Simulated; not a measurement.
# Ga2As2N: the cost of one run

Program: an electronic-structure code. Level of theory: DFT PBE, scalar-relativistic, plane waves, PAW. These are calculated values, not measurements.

4 further runs of the same task are left out: 4 set aside as unsound or not needed.

### 1 The starting structure

The structure is monoclinic, space group Pm (No. 6). The conventional cell has a = 4.063 Å, b = 4.063 Å, c = 19.890 Å, α = 90.00°, β = 90.00°, γ = 90.00°. As (site symmetry m) has 2 Ga at 2.49 Å as nearest neighbours. Ga (site symmetry m) has 4 As at 2.49 to 2.55 Å as nearest neighbours. Around As (site symmetry m) lie 4 Ga at 2.47 to 2.55 Å. Ga (site symmetry m) is surrounded by 1 N at 1.88 Å and 2 As at 2.47 Å. N (site symmetry m) has 1 Ga at 1.88 Å as nearest neighbours.

As a file:

```cif
data_structure
_symmetry_space_group_name_H-M 'Pm'
_symmetry_Int_Tables_number 6
_cell_length_a 4.0630
_cell_length_b 4.0630
_cell_length_c 19.8905
_cell_angle_alpha 90.000
_cell_angle_beta 90.000
_cell_angle_gamma 90.000
_cell_volume 328.35
loop_
_atom_site_label
_atom_site_type_symbol
_atom_site_symmetry_multiplicity
_atom_site_Wyckoff_symbol
_atom_site_fract_x
_atom_site_fract_y
_atom_site_fract_z
_atom_site_occupancy
As1 As 1 b 0.00000 0.50000 0.20110 1
Ga1 Ga 1 b 0.50000 0.50000 0.27332 1
As2 As 1 a 0.50000 0.00000 0.35110 1
Ga2 Ga 1 a 0.00000 0.00000 0.42183 1
N1 N 1 a 0.37500 0.00000 0.47686 1
```

This is the geometry of the first run shown, built on a cell relaxed beforehand with the same method.

### 2 The scan

Atoms count from 1 in the order of the input.

N is moved over the surface cell; relaxed at each place: the height of the adsorbate's atoms; substrate rigid; the origin of the map has the adsorbate above Ga4.

First coordinate, position of N5 along the first surface vector, from above Ga4: 8 values from 0.000 to 0.875, periodic. Second coordinate, position of N5 along the second surface vector, from above Ga4: 8 values from 0.000 to 0.875, periodic.

Relaxed at each point: the height of the adsorbate's atoms; substrate rigid. Points are written as (first, second).

The two vectors of the plane (Å): (4.063, 0.000, 0.000); (0.000, 4.063, 0.000).

### 3 The run at (3/8, 0/8) of the map's two axes

Input file input.yaml:

```yaml
crystal:
  lattice:
    - [4.062960926, 0.0, 0.0]
    - [0.0, 4.062960926, 0.0]
    - [0.0, 0.0, 19.8904986572]
  atoms:
    - { symbol: As, position: [0.0, 0.5, 0.2011010417] }
    - { symbol: Ga, position: [0.5, 0.5, 0.2733201266] }
    - { symbol: As, position: [0.5, 0.0, 0.3511019681] }
    - { symbol: Ga, position: [0.0, 0.0, 0.4218345051] }
    - { symbol: "N", position: [0.375, 0.0, 0.4768580664], spin: 3.0 }
basis:
  ecutwfc: 420
kpoints:
  mp_grid: { grid: [7, 7, 1] }
hamiltonian:
  xc: pbe
  pseudopotentials: { kind: paw, paw: { folder: soft_1 } }
scf:
  occupations: { method: gaussian, width: 0.05 }
output:
  forces: true
  eigenvalues: true
  populations: true
magnetization:
  spin_polarized: true
relax:
  adjacent_minimum: "off"
  f_tol: 0.025
  max_steps: 16
  constraints: [{ sites: [0, 1, 2, 3] }, { sites: [4], fix: xy }]
efield:
  axis: 3
  dipole_correction: true
  ramp_width: 0.04
```

The run is started by

```sh
$ dft run input.yaml --threads 2 --pin off --max-ram 6144MiB --backend cpu --events-out ev --progress --plain --runs-dir out
```

What time and memory should one allow on 2 threads of Arm Neoverse V1, shared host?

About 2.2 min, with a peak of 0.73 GiB.
